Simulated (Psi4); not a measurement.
**GeH2O2 (SMILES [OH][Ge][OH]) at PBE0/def2-SVPD**

What is the vertical singlet–triplet gap of GeH2O2 at PBE0/def2-SVPD? 

The results are computed with Psi4 1.11.

## Step 1: The molecule

GeH2O2: 5 atoms, total charge 0, spin state singlet. As SMILES, `[OH][Ge][OH]`. Geometry: relaxed at PBE0-D4/def2-TZVP. This is one conformer, not always the lowest.

Bond lengths: O1–Ge2 1.790 Å, Ge2–O3 1.790 Å, O1–H4 0.961 Å, O3–H5 0.961 Å. Angles: O1–Ge2–O3 102.4°, Ge2–O1–H4 118.8°, Ge2–O3–H5 118.8°.

## Step 2: A single-point energy at PBE0/def2-SVPD

File calc.inp:

```
memory 1600 mb

molecule {
  0 1
  O     -1.341000    -0.099500    -0.377400
  Ge    -0.316400    -0.895800     0.855300
  O      1.281900    -0.142300     0.570200
  H     -0.940900     0.550800    -0.961500
  H      1.366400     0.513200    -0.127900
  units angstrom
  symmetry c1
  no_reorient
  no_com
}

set {
  basis def2-SVPD
  puream true
  e_convergence 1e-09
  d_convergence 1e-08
  scf_type pk
  dft_radial_points 99
  dft_spherical_points 590
}

result, w = energy('pbe0', return_wfn=True)
```

Command:

```
$ psi4 calc.inp calc.out -n 1
```

calc.out:

```text
[...]
  Running in c1 symmetry.
[...]
  Nuclear repulsion =  189.662083617986980
[...]
  Multiplicity = 1
[...]
  Nalpha       = 25
  Nbeta        = 25
[...]
    Number of basis functions: 100
[...]
   @RKS iter   1: -2226.68064588420020   -2.60662e+00   2.37981e-02 ADIIS/DIIS
[...]
   @RKS iter  11: -2227.92002331152298   -8.13998e-11   7.84091e-09 DIIS
[...]
    Orbital Energies [Eh]
    ---------------------
    Doubly Occupied:
       1A   -399.082338     2A    -49.920259     3A    -44.415760
       4A    -44.414271     5A    -44.413113     6A    -19.226689
       7A    -19.226659     8A     -6.305542     9A     -4.465425
      10A     -4.461642    11A     -4.456915    12A     -1.263032
      13A     -1.261294    14A     -1.259356    15A     -1.255290
      16A     -1.251993    17A     -1.019436    18A     -0.992008
      19A     -0.582627    20A     -0.524109    21A     -0.428349
      22A     -0.373335    23A     -0.346845    24A     -0.340291
      25A     -0.295114
[...]
  @RKS Final Energy: -2227.92002331152298
   => Energetics <=
    Nuclear Repulsion Energy =            189.6620836179869798
    One-Electron Energy =               -3480.8393726074309598
    Two-Electron Energy =                1136.1782806418611926
    DFT Exchange-Correlation Energy =     -72.9210149639401095
    Empirical Dispersion Energy =           0.0000000000000000
    VV10 Nonlocal Energy =                  0.0000000000000000
    Total Energy =                      -2227.9200233115234369
[...]
 Multipole Moments:
 ------------------------------------------------------------------------------------
     Multipole            Electronic (a.u.)      Nuclear  (a.u.)        Total (a.u.)
 ------------------------------------------------------------------------------------
 L = 1.  Multiply by 2.5417464519 to convert [e a0] to [Debye]
 Dipole X            :         19.3693592          -19.2224831            0.1468761
 Dipole Y            :         56.2097869          -55.8149508            0.3948361
 Dipole Z            :        -52.9659768           52.5770941           -0.3888827
 Magnitude           :                                                    0.5733218
[...]
```

Run time: 11 s. Hardware: 1 thread of Intel Xeon 6975P-C (Granite Rapids), shared host; peak memory 0.78 GiB.

## Step 3: The triplet at the same level

File input.json:

```json
{
 "schema_name": "qcschema_input",
 "schema_version": 1,
 "molecule": {
  "schema_name": "qcschema_molecule",
  "schema_version": 2,
  "symbols": ["O", "Ge", "O", "H", "H"],
  "geometry": [-2.53412273, -0.18802775, -0.71318264, -0.59790935, -1.69281666, 1.61628275, 2.42243992, -0.26890803, 1.07752184, -1.77804331, 1.04086115, -1.81697167, 2.58212178, 0.96980745, -0.24169597],
  "molecular_charge": 0,
  "molecular_multiplicity": 3,
  "fix_symmetry": "c1"
 },
 "driver": "energy",
 "model": {
  "method": "pbe0",
  "basis": "def2-SVPD"
 },
 "keywords": {
  "reference": "uks",
  "puream": true,
  "e_convergence": 1e-09,
  "d_convergence": 1e-08,
  "scf_type": "pk",
  "dft_radial_points": 99,
  "dft_spherical_points": 590,
  "maxiter": 200
 }
}
```

Command:

```
$ psi4 --qcschema input.json -n 1 --memory 1600MB
```

stdout:

```text
[...]
  Running in c1 symmetry.
[...]
  Nuclear repulsion =  189.662083848002680
[...]
  Multiplicity = 3
[...]
  Nalpha       = 26
  Nbeta        = 24
[...]
    Number of basis functions: 100
[...]
   @UKS iter   1: -2226.54883551491866   -2.47481e+00   2.36783e-02 ADIIS/DIIS
[...]
   @UKS iter  13: -2227.78559601973166   -2.27374e-12   3.96938e-09 DIIS
[...]
   @S^2 Observed:                2.002130994E+00
[...]
    Orbital Energies [Eh]
    ---------------------
    Alpha Occupied:
       1A   -399.110214     2A    -49.946419     3A    -44.441259
       4A    -44.441169     5A    -44.440859     6A    -19.233154
       7A    -19.233125     8A     -6.334323     9A     -4.491799
      10A     -4.491122    11A     -4.489134    12A     -1.294945
      13A     -1.287887    14A     -1.285492    15A     -1.284212
      16A     -1.283837    17A     -1.028388    18A     -1.001314
      19A     -0.603850    20A     -0.535994    21A     -0.434937
      22A     -0.385161    23A     -0.360063    24A     -0.353667
      25A     -0.350490    26A     -0.165631
    Alpha Virtual:
[...]
  @UKS Final Energy: -2227.78559601973166
   => Energetics <=
    Nuclear Repulsion Energy =            189.6620838480026805
    One-Electron Energy =               -3479.8595141346490891
    Two-Electron Energy =                1135.3316944695457096
    DFT Exchange-Correlation Energy =     -72.9198602026310425
    Empirical Dispersion Energy =           0.0000000000000000
    VV10 Nonlocal Energy =                  0.0000000000000000
    Total Energy =                      -2227.7855960197316563
[...]
 Multipole Moments:
 ------------------------------------------------------------------------------------
     Multipole            Electronic (a.u.)      Nuclear  (a.u.)        Total (a.u.)
 ------------------------------------------------------------------------------------
 L = 1.  Multiply by 2.5417464519 to convert [e a0] to [Debye]
 Dipole X            :         -1.6138389            1.7056874            0.0918486
 Dipole Y            :         -4.3576764            4.6044356            0.2467593
 Dipole Z            :          4.2695557           -4.5127509           -0.2431952
 Magnitude           :                                                    0.3584274
[...]
```

The result, in JSON:

```text
{
 "driver": "energy",
 "model": {
  "method": "pbe0",
  "basis": "def2-SVPD"
 },
 "success": true,
 "return_result": -2227.7855960197317,
 "properties": {
  "calcinfo_nbasis": 100,
  "calcinfo_nmo": 100,
  "calcinfo_nalpha": 26,
  "calcinfo_nbeta": 24,
  "calcinfo_natom": 5,
  "nuclear_repulsion_energy": 189.66208384800268,
  "return_energy": -2227.7855960197317,
  "scf_one_electron_energy": -3479.859514134649,
  "scf_two_electron_energy": 1135.3316944695457,
  "scf_xc_energy": -72.91986020263104,
  "scf_dipole_moment": [0.09184856847948941, 0.246759264060592, -0.2431952034617808],
  "scf_total_energy": -2227.7855960197317,
  "scf_iterations": 13
 }
}
```

It took 16 s on 1 thread of Intel Xeon 6975P-C (Granite Rapids), shared host; peak memory 0.78 GiB.

## Step 4: Results

Level: PBE0/def2-SVPD.

```
                                        quantity           value
                           singlet: total energy  -2227.92002 Eh
                          singlet: dipole moment          1.46 D
                            singlet: HOMO energy        -8.03 eV
                            singlet: LUMO energy        -1.65 eV
                          singlet: HOMO–LUMO gap         6.38 eV
                           triplet: total energy  -2227.78560 Eh
                          triplet: dipole moment          0.91 D
     triplet: HOMO energy (highest over α and β)        -4.51 eV
                                   triplet: ⟨S²⟩           2.002
vertical energy of the triplet above the singlet        3.658 eV
```

In words: At this shape the triplet lies 3.66 eV (84 kcal/mol) above the singlet.
